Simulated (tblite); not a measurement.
# GFN1-xTB run of CH5NOSi (SMILES C1N[SiH2]O1)

Aim: the energy change on altering one bond length of CH5NOSi at GFN1-xTB, from 2 runs. 

The calculation is run with tblite 0.8.0.

34 further runs of the same task are left out: 34 set aside as unsound or not needed.

### Step 1. Starting point

CH5NOSi: 9 atoms, total charge 0, spin state singlet. SMILES: `C1N[SiH2]O1`. The coordinates come from a PBE0-D4/def2-TZVP relaxation.

Bond lengths: C1–N2 1.468 Å, N2–Si3 1.726 Å, C1–O4 1.436 Å, Si3–O4 1.668 Å, C1–H5 1.095 Å, C1–H6 1.097 Å, N2–H7 1.006 Å, Si3–H8 1.491 Å, Si3–H9 1.484 Å. Some angles: C1–N2–Si3 87.4°, N2–C1–O4 99.7°, N2–Si3–O4 81.7°, C1–O4–Si3 90.7°, C1–N2–H7 118.3°, Si3–N2–H7 129.6°, N2–C1–H5 113.1°, N2–C1–H6 113.7°, O4–C1–H5 109.5°, O4–C1–H6 110.7°.

### Step 2. Energy and gradient at GFN1-xTB

Input file job.py:

```python
# GFN1-xTB energy and gradient with ASE
import json
import numpy as np
from ase import Atoms
from ase.units import Bohr
from tblite.ase import TBLite
from ase.units import Debye

system = Atoms(["C", "N", "Si", "O", "H", "H", "H", "H", "H"], positions=Bohr * np.array([
    [-1.513293, 1.378744, 0.229980],
    [-0.171587, 0.073699, -1.816405],
    [1.374209, -1.638582, 0.490384],
    [-0.606224, -0.044787, 2.354788],
    [-3.571015, 1.191850, 0.101856],
    [-1.004578, 3.379775, 0.416874],
    [0.542918, 1.118340, -3.233888],
    [4.112422, -1.127411, 0.908580],
    [1.004389, -4.419125, 0.515706],
]))
start = system.get_positions()

system.calc = TBLite(
    method="GFN1-xTB",
    charge=0,
    accuracy=0.1,
    spin_polarization=1.0,
    verbosity=0,
)
print(f"Potential energy: {system.get_potential_energy():.6f} eV")
print(f"Dipole: {np.linalg.norm(system.get_dipole_moment()) / Debye:.4f} D")
print("Charges:", np.round(system.get_charges(), 4))
print("Forces (eV/angstrom):")
for a, F in zip(system, system.get_forces()):
    print(f"{a.symbol:<2} {F[0]:11.6f} {F[1]:11.6f} {F[2]:11.6f}")
json.dump(dict(energy=system.get_potential_energy(), forces=system.get_forces().tolist(), dipole=system.get_dipole_moment().tolist(), charges=system.get_charges().tolist(),
               symbols=system.get_chemical_symbols(), start=start.tolist(), final=system.positions.tolist()), open("results.json", "w"))
```

Run with:

```sh
$ python job.py
```

The log of the run:

```text
Potential energy: -398.040160 eV
Dipole: 2.6139 D
Charges: [ 0.3292 -0.4549  0.4534 -0.4523  0.0195  0.0152  0.2039 -0.0612 -0.0528]
Forces (eV/angstrom):
C    -0.212241    0.322769    0.020113
N     0.405609    0.064502   -0.554020
Si    0.837621   -1.096739    0.710798
O     0.186611   -0.134401    0.274328
H    -0.014195   -0.036187   -0.084429
H     0.001223    0.010432   -0.005516
H    -0.441167    0.201191   -0.248747
H    -0.701195   -0.018731   -0.036327
H    -0.062267    0.687164   -0.076200
```

It took 0.39 s on 1 thread of Intel Xeon at 2.70GHz, shared host.

### Step 3. The distorted shape

Input file calc.py:

```python
import json
import numpy as np
from tblite.interface import Calculator

symbols = ["C", "N", "Si", "O", "H", "H", "H", "H", "H"]
numbers = np.array([6, 7, 14, 8, 1, 1, 1, 1, 1])
positions = np.array([  # bohr
    [-1.204644, 1.406778, 0.249198],
    [0.137062, 0.101733, -1.797186],
    [1.682858, -1.610547, 0.509602],
    [-0.297575, -0.016752, 2.374006],
    [-3.571015, 1.191850, 0.101856],
    [-0.695929, 3.407809, 0.436092],
    [0.851567, 1.146374, -3.214670],
    [4.421071, -1.099377, 0.927799],
    [1.313038, -4.391090, 0.534925],
])

calculator = Calculator("GFN1-xTB", numbers, positions, charge=0, uhf=0)
calculator.set("accuracy", 0.1)
calculator.add("spin-polarization", 1.0)
result = calculator.singlepoint()

print(f"Energy: {result.get('energy'):.8f} Eh")
eps = np.atleast_2d(result.get("orbital-energies")) * 27.211386
occ = np.atleast_2d(result.get("orbital-occupations"))
filled = occ.sum(axis=0) if eps.shape[0] == 1 else occ[0]
homo = np.nonzero(filled > 0.5)[0].max()
print("  MO   occupation   energy/eV")
for i in range(max(0, homo - 4), min(eps.shape[1], homo + 5)):
    print(f"{i + 1:4d} {filled[i]:10.4f} {eps[0, i]:12.4f}")
mu = result.get("dipole") * 2.541746
print(f"dipole: {np.linalg.norm(mu):.4f} D, components " + " ".join(f"{c:.4f}" for c in mu))
q = result.get("charges")
g = result.get("gradient")
print("atom     charge      dE/dx        dE/dy        dE/dz   (Eh/bohr)")
for i, s in enumerate(symbols):
    print(f"{s:<2}{i + 1:<3} {q[i]:9.4f} {g[i, 0]:12.7f} {g[i, 1]:12.7f} {g[i, 2]:12.7f}")
print(f"gradient norm {np.linalg.norm(g):.6f} Eh/bohr")
out = {k: np.asarray(result.get(k)).tolist() for k in ("energy", "gradient", "charges", "dipole", "orbital-energies", "orbital-occupations")}
out.update(symbols=symbols, positions=(positions * 0.529177210903).tolist())
json.dump(out, open("results.json", "w"))
```

Run with:

```sh
$ python calc.py
```

The log of the run:

```text
------------------------------------------------------------
  cycle        total energy    energy error   density error
------------------------------------------------------------
      1     -14.39808643770  -1.4494065E+01   4.3260210E-01
      2     -14.61347109027  -2.1538465E-01   2.1536499E-01
      3     -14.61557557007  -2.1044798E-03   9.1384542E-02
      4     -14.61551144041   6.4129667E-05   1.5714080E-02
      5     -14.61647175145  -9.6031104E-04   3.9899120E-03
      6     -14.61649952281  -2.7771360E-05   1.1231477E-03
      7     -14.61650350574  -3.9829360E-06   4.1449248E-04
      8     -14.61650447045  -9.6470399E-07   4.8154139E-05
      9     -14.61650447463  -4.1786326E-09   1.5952863E-05
     10     -14.61650447530  -6.7395689E-10   9.1426874E-06
     11     -14.61650447572  -4.1560710E-10   1.5127351E-06
------------------------------------------------------------

 total:                                   0.007 sec
Energy: -14.61650448 Eh
  MO   occupation   energy/eV
   8     1.0000     -13.3117
   9     1.0000     -12.9186
  10     1.0000     -12.6054
  11     1.0000     -12.2719
  12     1.0000     -10.9341
  13     0.0000      -5.3377
  14     0.0000      -4.2284
  15     0.0000      -2.8227
  16     0.0000      -2.7167
dipole: 2.6287 D, components 0.7460 1.5462 -1.9907
atom     charge      dE/dx        dE/dy        dE/dz   (Eh/bohr)
C 1      0.3361    0.0549748    0.0028324    0.0031324
N 2     -0.4515   -0.0048810   -0.0030481    0.0082107
Si3      0.4552   -0.0164894    0.0217695   -0.0137444
O 4     -0.4493    0.0003487    0.0001339   -0.0022073
H 5      0.0005   -0.0620966   -0.0058553   -0.0028959
H 6      0.0171    0.0040021    0.0012543    0.0003108
H 7      0.2046    0.0091319   -0.0039765    0.0049821
H 8     -0.0606    0.0137813    0.0002390    0.0007252
H 9     -0.0520    0.0012284   -0.0133492    0.0014863
gradient norm 0.092158 Eh/bohr
```

It took 0.23 s on 1 thread of Intel Xeon at 2.70GHz, shared host.

### Step 4. Summary of results

Level: GFN1-xTB.

| quantity | value |
| --- | --- |
| first shape: total energy | -14.62771 Eh |
| first shape: dipole moment | 2.61 D |
| first shape: largest force on an atom | 1.552 eV/Å |
| distorted shape: total energy | -14.61650 Eh |
| distorted shape: dipole moment | 2.63 D |
| distorted shape: HOMO energy | -10.93 eV |
| distorted shape: LUMO energy | -5.34 eV |
| distorted shape: HOMO–LUMO gap | 5.60 eV |
| distorted shape: largest force on an atom | 3.211 eV/Å |
| energy change with the C1–H5 bond stretched from 1.095 to 1.260 Å | 0.305 eV |

What this shows: With the C1–H5 bond stretched from 1.095 to 1.260 Å the energy rises by 0.30 eV (7.0 kcal/mol). The first shape isn't relaxed at this level, so the change isn't measured from a minimum. The largest force (first shape) is 1.55 eV/Å: the shape isn't a stationary point for this species at this level. Mulliken charges (first shape) run from -0.45 on N2 to +0.45 on Si3.
